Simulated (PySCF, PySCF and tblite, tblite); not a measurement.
# C9H10: a path driven as a shift of bonds, and NMR exchange, part 2 of 2

PySCF and tblite. Atoms count from 0.

### Step 11. Barriers, rates and exchange

What the job is given:

```
{"job": {"smiles": "CC12C3C=CC1C2C=C3", "charge": 0, "mult": 1, "motion": "shift", "what": "Cope rearrangement", "atoms": [3, 4, 5, 6, 7, 8], "drives": [{"terms": [["d", [5, 6], 1], ["d", [3, 8], -1]], "neg": true, "n": 14}], "study": "path", "level": {"kind": "nmr", "xc": "PBE0", "basis": "pcSseg-1"}, "fields": [250, 400, 900], "first": 1, "seed": 444, "kind": "path"}, "charge": 0, "multiplicity": 1}
C     -2.204972    -0.304421    -0.181951
C     -0.740496    -0.008871    -0.051941
C      0.313256    -1.125109    -0.091713
C      1.319995    -0.644040    -1.108117
C      1.148606     0.654408    -1.362849
C     -0.033893     1.163731    -0.673021
C     -0.140233     1.008201     0.878133
C      0.945074     0.356686     1.606826
C      1.166939    -0.867932     1.125987
H     -2.532755    -0.964182     0.620580
H     -2.412105    -0.789093    -1.135353
H     -2.782105     0.616405    -0.129690
H     -0.056782    -2.139996    -0.218705
H      2.126856    -1.267191    -1.451483
H      1.773771     1.271232    -1.984621
H     -0.567078     2.011127    -1.079050
H     -0.734620     1.765837     1.367850
H      1.472397     0.829967     2.416553
H      1.928342    -1.557509     1.445105
```

Output:

```text
stationary points (kcal/mol above the start)
  n  kind          group   xTB      DFT    lowest mode
  0  minimum      Cs       0.00     0.00     157.0
  1  saddle       Cs       6.45    13.05    -408.5
  2  minimum      Cs       0.55     0.85     177.9

GFN2-xTB energies: T/K, barrier G, reaction G (kcal/mol), k forward, k back (1/s)
 150.00     5.49     0.56   3.16e+04   2.05e+05
 200.00     5.53     0.58    3.8e+06   1.64e+07
 250.00     5.58     0.60   6.93e+07   2.34e+08
 298.15     5.63     0.63   4.61e+08   1.33e+09
 350.00     5.70     0.65      2e+09    5.1e+09
 400.00     5.78     0.67   5.81e+09   1.35e+10
 500.00     5.95     0.70   2.63e+10   5.34e+10

PBE0/pcSseg-1 + D3(BJ) energies: T/K, barrier G, reaction G (kcal/mol), k forward, k back (1/s)
 150.00    12.09     0.86   7.58e-06   0.000137
 200.00    12.13     0.89      0.232       2.16
 250.00    12.18     0.91        117        733
 298.15    12.24     0.93   6.66e+03   3.22e+04
 350.00    12.31     0.96   1.51e+05   5.97e+05
 400.00    12.38     0.98   1.43e+06    4.9e+06
 500.00    12.55     1.01   3.41e+07   9.44e+07
```

Barriers by level (kcal/mol; entropies in cal/(mol K)). Zero-point and thermal terms come from xTB in every row. ΔG‡ leaves symmetry out; the rate counts one path; effective ΔG‡, where given, is the barrier that would give that rate by Eyring's equation alone:

```
                 level    ΔE‡  with zero-point    ΔH‡   ΔS‡  ΔG‡ (298 K)  ΔE of reaction  k at 298 K (1/s)  effective ΔG‡
              GFN2-xTB   6.45             5.44   5.25  -1.3         5.63            0.55           4.6e+08           5.63
PBE0/pcSseg-1 + D3(BJ)  13.05            12.05  11.85  -1.3        12.24            0.85           6.7e+03          12.24
```

Sites that the driver pairs across this motion, and where their lines would merge (no couplings; faster rotations or exchange between molecules can average them sooner):

```
nucleus                  sites: shielding (ppm)  proton frequency (MHz)  spread (Hz)  coalescence (K)  lines at 298 K
    13C       C5, C6: 136.5; C5, C6 (end): 44.9                     900        20742              303               –
    13C       C3, C8: 49.6; C3, C8 (end): 140.2                     900        20505              303               –
     1H  H15, H16: 28.93; H15, H16 (end): 25.82                     900         2801              274               –
     1H  H13, H18: 25.72; H13, H18 (end): 28.61                     900         2597              274               –
    13C              C2: 126.3; C2 (end): 130.7                     900          997              262               –
    13C              C0: 168.0; C0 (end): 165.5                     900          561              255               –
    13C              C1: 126.1; C1 (end): 124.5                     900          342              250               –
    13C        C4, C7: 61.1; C4, C7 (end): 62.2                     900          240              246               –
```

Rows that set an atom against itself at the end compare its shielding in the two forms.

### Step 12. Shieldings, start: revPBE/pcSseg-1

What the job is given:

```
{"job": {"kind": "nmr", "xc": "revPBE", "basis": "pcSseg-1", "pop": false}, "charge": 0, "multiplicity": 1}
C     -2.204972    -0.304421    -0.181951
C     -0.740496    -0.008871    -0.051941
C      0.313256    -1.125109    -0.091713
C      1.319995    -0.644040    -1.108117
C      1.148606     0.654408    -1.362849
C     -0.033893     1.163731    -0.673021
C     -0.140233     1.008201     0.878133
C      0.945074     0.356686     1.606826
C      1.166939    -0.867932     1.125987
H     -2.532755    -0.964182     0.620580
H     -2.412105    -0.789093    -1.135353
H     -2.782105     0.616405    -0.129690
H     -0.056782    -2.139996    -0.218705
H      2.126856    -1.267191    -1.451483
H      1.773771     1.271232    -1.984621
H     -0.567078     2.011127    -1.079050
H     -0.734620     1.765837     1.367850
H      1.472397     0.829967     2.416553
H      1.928342    -1.557509     1.445105
```

Output:

```text
coarse grid: 15976 points
cycle   1  E = -348.5897026653  dE =  1.332e+00  |g| = 6.043e-01  |ddm| = 4.205e+00
cycle   2  E = -348.4598458105  dE =  1.299e-01  |g| = 9.361e-01  |ddm| = 1.836e+00
cycle   3  E = -348.6918819018  dE = -2.320e-01  |g| = 1.182e-01  |ddm| = 1.351e+00
cycle   4  E = -348.6942811720  dE = -2.399e-03  |g| = 5.793e-02  |ddm| = 2.061e-01
cycle   5  E = -348.6949711409  dE = -6.900e-04  |g| = 2.691e-02  |ddm| = 7.767e-02
cycle   6  E = -348.6951463662  dE = -1.752e-04  |g| = 8.509e-03  |ddm| = 3.294e-02
cycle   7  E = -348.6951641330  dE = -1.777e-05  |g| = 1.663e-03  |ddm| = 1.105e-02
cycle   8  E = -348.6951647639  dE = -6.308e-07  |g| = 5.069e-04  |ddm| = 2.960e-03
final grid: 154592 points
cycle   9  E = -348.7566954370  dE = -8.325e-05  |g| = 1.387e-02  |ddm| = 8.593e-02
cycle  10  E = -348.7566192359  dE =  7.620e-05  |g| = 2.217e-02  |ddm| = 4.636e-02
cycle  11  E = -348.7567464909  dE = -1.273e-04  |g| = 2.170e-03  |ddm| = 3.103e-02
cycle  12  E = -348.7567475188  dE = -1.028e-06  |g| = 5.604e-04  |ddm| = 2.764e-03
cycle  13  E = -348.7567475901  dE = -7.129e-08  |g| = 1.452e-04  |ddm| = 7.504e-04
cycle  14  E = -348.7567475931  dE = -3.018e-09  |g| = 9.418e-05  |ddm| = 2.432e-04
cycle  15  E = -348.7567475953  dE = -2.170e-09  |g| = 2.954e-05  |ddm| = 1.151e-04
cycle  16  E = -348.7567475955  dE = -2.102e-10  |g| = 9.896e-06  |ddm| = 3.877e-05
converged SCF energy = -348.7567475955

GIAO shielding tensors (ppm)
atom      isotropic    diamagn.    paramagn.     s11        s22        s33       span
  0 C      162.821     241.937     -79.116    144.306    159.048    185.109     40.804
  1 C      120.143     251.721    -131.577     79.558    111.482    169.391     89.833
  2 C      120.539     241.579    -121.040    109.058    114.200    138.359     29.301
  3 C       51.039     252.892    -201.854    -28.594     36.664    145.046    173.640
  4 C       60.950     247.502    -186.552    -16.819     52.507    147.162    163.981
  5 C      130.279     250.030    -119.751     91.827    135.932    163.077     71.250
  6 C      130.291     250.023    -119.733     91.860    135.941    163.070     71.210
  7 C       60.970     247.497    -186.528    -16.785     52.529    147.165    163.951
  8 C       51.055     252.894    -201.839    -28.578     36.690    145.052    173.629
  9 H       30.306      28.620       1.686     25.458     28.038     37.422     11.964
 10 H       30.306      28.619       1.687     25.458     28.039     37.422     11.964
 11 H       30.961      29.093       1.868     26.059     28.554     38.270     12.211
 12 H       29.061      32.510      -3.449     24.506     27.131     35.547     11.041
 13 H       25.839      31.499      -5.660     22.423     26.514     28.581      6.158
 14 H       26.699      30.492      -3.793     23.542     26.300     30.255      6.712
 15 H       28.908      32.948      -4.039     23.440     27.660     35.625     12.185
 16 H       28.909      32.948      -4.039     23.440     27.660     35.627     12.186
 17 H       26.702      30.496      -3.794     23.545     26.302     30.258      6.713
 18 H       25.841      31.502      -5.661     22.424     26.517     28.581      6.156
```

It took 61 s on 1 thread of Intel Xeon Platinum 8488C, shared host; peak memory 0.84 GiB.

This run: HOMO -5.24 eV, LUMO -0.68 eV; dipole 0.43 D.

### Step 13. Single-point energy, saddle of leg 1: revPBE/pcSseg-1

What the job is given:

```
{"job": {"kind": "sp", "xc": "revPBE", "basis": "pcSseg-1", "pop": false}, "charge": 0, "multiplicity": 1}
C     -2.243013    -0.287439    -0.183047
C     -0.768403    -0.019636    -0.054575
C      0.228891    -1.167622    -0.105752
C      1.402990    -0.625085    -0.860358
C      1.128028     0.658327    -1.322101
C     -0.078085     1.095431    -0.785026
C     -0.198305     0.912544     0.974749
C      0.930542     0.357926     1.568296
C      1.283044    -0.807527     0.894907
H     -2.578746    -0.944613     0.617516
H     -2.458772    -0.762897    -1.138507
H     -2.803637     0.642956    -0.125039
H     -0.118023    -2.183134    -0.235015
H      2.205495    -1.242754    -1.224367
H      1.821041     1.277643    -1.863073
H     -0.579582     2.002311    -1.074968
H     -0.746936     1.747775     1.374067
H      1.535699     0.843628     2.312837
H      2.037772    -1.497833     1.229457
```

Output:

```text
coarse grid: 15976 points
cycle   1  E = -348.5760562062  dE =  1.399e+00  |g| = 5.991e-01  |ddm| = 4.213e+00
cycle   2  E = -348.4550328071  dE =  1.210e-01  |g| = 9.158e-01  |ddm| = 1.879e+00
cycle   3  E = -348.6771106438  dE = -2.221e-01  |g| = 9.750e-02  |ddm| = 1.404e+00
cycle   4  E = -348.6787578685  dE = -1.647e-03  |g| = 4.237e-02  |ddm| = 1.986e-01
cycle   5  E = -348.6791369029  dE = -3.790e-04  |g| = 1.456e-02  |ddm| = 5.290e-02
cycle   6  E = -348.6791754800  dE = -3.858e-05  |g| = 7.927e-03  |ddm| = 2.493e-02
cycle   7  E = -348.6791913904  dE = -1.591e-05  |g| = 2.000e-03  |ddm| = 1.044e-02
cycle   8  E = -348.6791923847  dE = -9.943e-07  |g| = 4.996e-04  |ddm| = 3.044e-03
final grid: 154592 points
cycle   9  E = -348.7392322102  dE = -7.485e-05  |g| = 1.481e-02  |ddm| = 8.829e-02
cycle  10  E = -348.7391386178  dE =  9.359e-05  |g| = 2.432e-02  |ddm| = 5.425e-02
cycle  11  E = -348.7392891593  dE = -1.505e-04  |g| = 2.564e-03  |ddm| = 3.678e-02
cycle  12  E = -348.7392906291  dE = -1.470e-06  |g| = 6.445e-04  |ddm| = 3.198e-03
cycle  13  E = -348.7392907207  dE = -9.155e-08  |g| = 2.215e-04  |ddm| = 9.623e-04
cycle  14  E = -348.7392907315  dE = -1.082e-08  |g| = 9.175e-05  |ddm| = 3.434e-04
cycle  15  E = -348.7392907336  dE = -2.070e-09  |g| = 3.011e-05  |ddm| = 1.422e-04
cycle  16  E = -348.7392907338  dE = -2.237e-10  |g| = 6.430e-06  |ddm| = 3.875e-05
converged SCF energy = -348.7392907338
```

Wall time 44 s (1 thread of Intel Xeon Platinum 8488C, shared host); peak memory 0.58 GiB.

Key values: HOMO -4.69 eV, LUMO -0.90 eV; dipole 0.35 D.

### Step 14. Shieldings, end: revPBE/pcSseg-1

What the job is given:

```
{"job": {"kind": "nmr", "xc": "revPBE", "basis": "pcSseg-1", "pop": false}, "charge": 0, "multiplicity": 1}
C     -2.211868    -0.231671    -0.176897
C     -0.731014     0.056292    -0.045218
C      0.222561    -1.143826    -0.104613
C      1.463792    -0.604813    -0.750856
C      1.117006     0.676948    -1.358297
C     -0.125633     1.034884    -1.028747
C     -0.277246     0.804826     1.189881
C      0.915323     0.370623     1.602471
C      1.358294    -0.764971     0.798415
H     -2.538270    -0.894087     0.622330
H     -2.418324    -0.707808    -1.133361
H     -2.784869     0.691101    -0.118177
H     -0.145034    -2.148924    -0.233214
H      2.197955    -1.240251    -1.224403
H      1.800642     1.235390    -1.973504
H     -0.625481     1.948424    -1.298457
H     -0.821719     1.650708     1.571040
H      1.503453     0.782177     2.404046
H      2.031091    -1.493803     1.226492
```

Output:

```text
coarse grid: 15976 points
cycle   1  E = -348.5880226556  dE =  1.335e+00  |g| = 6.064e-01  |ddm| = 4.200e+00
cycle   2  E = -348.4634663609  dE =  1.246e-01  |g| = 9.270e-01  |ddm| = 1.898e+00
cycle   3  E = -348.6912842382  dE = -2.278e-01  |g| = 1.063e-01  |ddm| = 1.390e+00
cycle   4  E = -348.6934444636  dE = -2.160e-03  |g| = 3.813e-02  |ddm| = 1.957e-01
cycle   5  E = -348.6937670229  dE = -3.226e-04  |g| = 9.670e-03  |ddm| = 4.267e-02
cycle   6  E = -348.6937747922  dE = -7.769e-06  |g| = 7.617e-03  |ddm| = 1.712e-02
cycle   7  E = -348.6937892486  dE = -1.446e-05  |g| = 1.974e-03  |ddm| = 8.553e-03
cycle   8  E = -348.6937902549  dE = -1.006e-06  |g| = 4.881e-04  |ddm| = 2.815e-03
final grid: 154592 points
cycle   9  E = -348.7547493359  dE = -8.129e-05  |g| = 1.380e-02  |ddm| = 8.569e-02
cycle  10  E = -348.7546734166  dE =  7.592e-05  |g| = 2.213e-02  |ddm| = 4.921e-02
cycle  11  E = -348.7547997062  dE = -1.263e-04  |g| = 2.126e-03  |ddm| = 3.280e-02
cycle  12  E = -348.7548006349  dE = -9.287e-07  |g| = 7.326e-04  |ddm| = 2.751e-03
cycle  13  E = -348.7548007381  dE = -1.032e-07  |g| = 3.663e-04  |ddm| = 9.766e-04
cycle  14  E = -348.7548007735  dE = -3.534e-08  |g| = 6.523e-05  |ddm| = 4.122e-04
cycle  15  E = -348.7548007743  dE = -8.530e-10  |g| = 3.268e-05  |ddm| = 1.087e-04
cycle  16  E = -348.7548007746  dE = -2.545e-10  |g| = 8.918e-06  |ddm| = 3.687e-05
converged SCF energy = -348.7548007746

GIAO shielding tensors (ppm)
atom      isotropic    diamagn.    paramagn.     s11        s22        s33       span
  0 C      160.697     241.462     -80.765    147.191    150.287    184.614     37.423
  1 C      118.547     247.114    -128.566    106.557    116.109    132.976     26.419
  2 C      125.347     241.682    -116.335     84.674    112.331    179.036     94.361
  3 C      133.935     252.096    -118.161     92.571    138.828    170.407     77.835
  4 C       62.016     247.636    -185.619    -16.139     53.181    149.006    165.146
  5 C       46.408     250.630    -204.222    -35.980     38.183    137.022    173.003
  6 C       46.389     250.609    -204.220    -35.942     38.128    136.980    172.922
  7 C       61.994     247.641    -185.648    -16.161     53.111    149.031    165.193
  8 C      133.934     252.084    -118.150     92.554    138.781    170.467     77.913
  9 H       30.774      28.940       1.834     26.314     28.722     37.285     10.971
 10 H       30.772      28.937       1.835     26.315     28.718     37.282     10.966
 11 H       30.361      29.047       1.314     26.137     27.883     37.063     10.926
 12 H       29.160      32.684      -3.524     23.364     27.878     36.239     12.875
 13 H       28.571      31.830      -3.259     22.650     26.758     36.305     13.655
 14 H       26.759      30.603      -3.844     23.564     26.382     30.332      6.768
 15 H       25.954      32.330      -6.376     22.950     26.844     28.068      5.119
 16 H       25.952      32.328      -6.376     22.947     26.841     28.069      5.121
 17 H       26.760      30.602      -3.842     23.565     26.381     30.333      6.768
 18 H       28.571      31.828      -3.257     22.650     26.761     36.302     13.652
```

Wall time 58 s (1 thread of Intel Xeon Platinum 8488C, shared host); peak memory 0.84 GiB.

In short: HOMO -5.27 eV, LUMO -0.76 eV; dipole 0.27 D.

### Step 15. Second level: revPBE/pcSseg-1 + D3(BJ)

The job, as its differences from that of step 11:

```diff
@@ -1,2 +1,2 @@
-{"job": {"smiles": "CC12C3C=CC1C2C=C3", "charge": 0, "mult": 1, "motion": "shift", "what": "Cope rearrangement", "atoms": [3, 4, 5, 6, 7, 8], "drives": [{"terms": [["d", [5, 6], 1], ["d", [3, 8], -1]], "neg": true, "n": 14}], "study": "path", "level": {"kind": "nmr", "xc": "PBE0", "basis": "pcSseg-1"}, "fields": [250, 400, 900], "first": 1, "seed": 444, "kind": "path"}, "charge": 0, "multiplicity": 1}
+{"job": {"smiles": "CC12C3C=CC1C2C=C3", "charge": 0, "mult": 1, "motion": "shift", "what": "Cope rearrangement", "atoms": [3, 4, 5, 6, 7, 8], "drives": [{"terms": [["d", [5, 6], 1], ["d", [3, 8], -1]], "neg": true, "n": 14}], "study": "path", "level": {"kind": "nmr", "xc": "revPBE", "basis": "pcSseg-1", "wide": true}, "fields": [250, 400, 900], "first": 1, "seed": 444, "kind": "pathvar"}, "charge": 0, "multiplicity": 1}
 C     -2.204972    -0.304421    -0.181951
```

Output:

```text
stationary points (kcal/mol above the start)
  n  kind          group   xTB      DFT    lowest mode
  0  minimum      Cs       0.00     0.00     157.0
  1  saddle       Cs       6.45    11.87    -408.5
  2  minimum      Cs       0.55     1.02     177.9

GFN2-xTB energies: T/K, barrier G, reaction G (kcal/mol), k forward, k back (1/s)
 150.00     5.49     0.56   3.16e+04   2.05e+05
 200.00     5.53     0.58    3.8e+06   1.64e+07
 250.00     5.58     0.60   6.93e+07   2.34e+08
 298.15     5.63     0.63   4.61e+08   1.33e+09
 350.00     5.70     0.65      2e+09    5.1e+09
 400.00     5.78     0.67   5.81e+09   1.35e+10
 500.00     5.95     0.70   2.63e+10   5.34e+10

PBE0/pcSseg-1 + D3(BJ) energies: T/K, barrier G, reaction G (kcal/mol), k forward, k back (1/s)
 150.00    12.09     0.86   7.58e-06   0.000137
 200.00    12.13     0.89      0.232       2.16
 250.00    12.18     0.91        117        733
 298.15    12.24     0.93   6.66e+03   3.22e+04
 350.00    12.31     0.96   1.51e+05   5.97e+05
 400.00    12.38     0.98   1.43e+06    4.9e+06
 500.00    12.55     1.01   3.41e+07   9.44e+07

revPBE/pcSseg-1 + D3(BJ) energies: T/K, barrier G, reaction G (kcal/mol), k forward, k back (1/s)
 150.00    10.91     1.03   0.000399     0.0126
 200.00    10.95     1.05       4.52       63.8
 250.00    11.00     1.08   1.26e+03    1.1e+04
 298.15    11.06     1.10   4.89e+04   3.12e+05
 350.00    11.13     1.12   8.25e+05   4.13e+06
 400.00    11.20     1.14   6.34e+06   2.66e+07
 500.00    11.37     1.18   1.12e+08   3.66e+08
```

Barriers by level (kcal/mol; entropies in cal/(mol K)). Zero-point and thermal terms come from xTB in every row. ΔG‡ leaves symmetry out; the rate counts one path; effective ΔG‡, where given, is the barrier that would give that rate by Eyring's equation alone:

```
                   level    ΔE‡  with zero-point    ΔH‡   ΔS‡  ΔG‡ (298 K)  ΔE of reaction  k at 298 K (1/s)  effective ΔG‡
                GFN2-xTB   6.45             5.44   5.25  -1.3         5.63            0.55           4.6e+08           5.63
  PBE0/pcSseg-1 + D3(BJ)  13.05            12.05  11.85  -1.3        12.24            0.85           6.7e+03          12.24
revPBE/pcSseg-1 + D3(BJ)  11.87            10.87  10.67  -1.3        11.06            1.02           4.9e+04          11.06
```

### Step 16. What came out

This closing draws on all 2 parts.

| quantity | value |
| --- | --- |
| barrier (PBE0/pcSseg-1 + D3(BJ)) | ΔE‡ 13.1, ΔG‡(298 K) 12.2 kcal/mol |
| barrier (GFN2-xTB) | ΔE‡ 6.5 kcal/mol |
| rate at 298 K | 6.7e+03 s⁻¹ |
| end of the path | 0.8 kcal/mol from the start |

DFT puts the top 13.1 kcal/mol above the start (xTB: 6.5); the rate from the DFT barrier is 6.7e+03 s⁻¹ at 298 K. An error of 1.4 kcal/mol changes that rate tenfold. revPBE/pcSseg-1 + D3(BJ) moves the barrier from 13.1 to 11.9 kcal/mol.
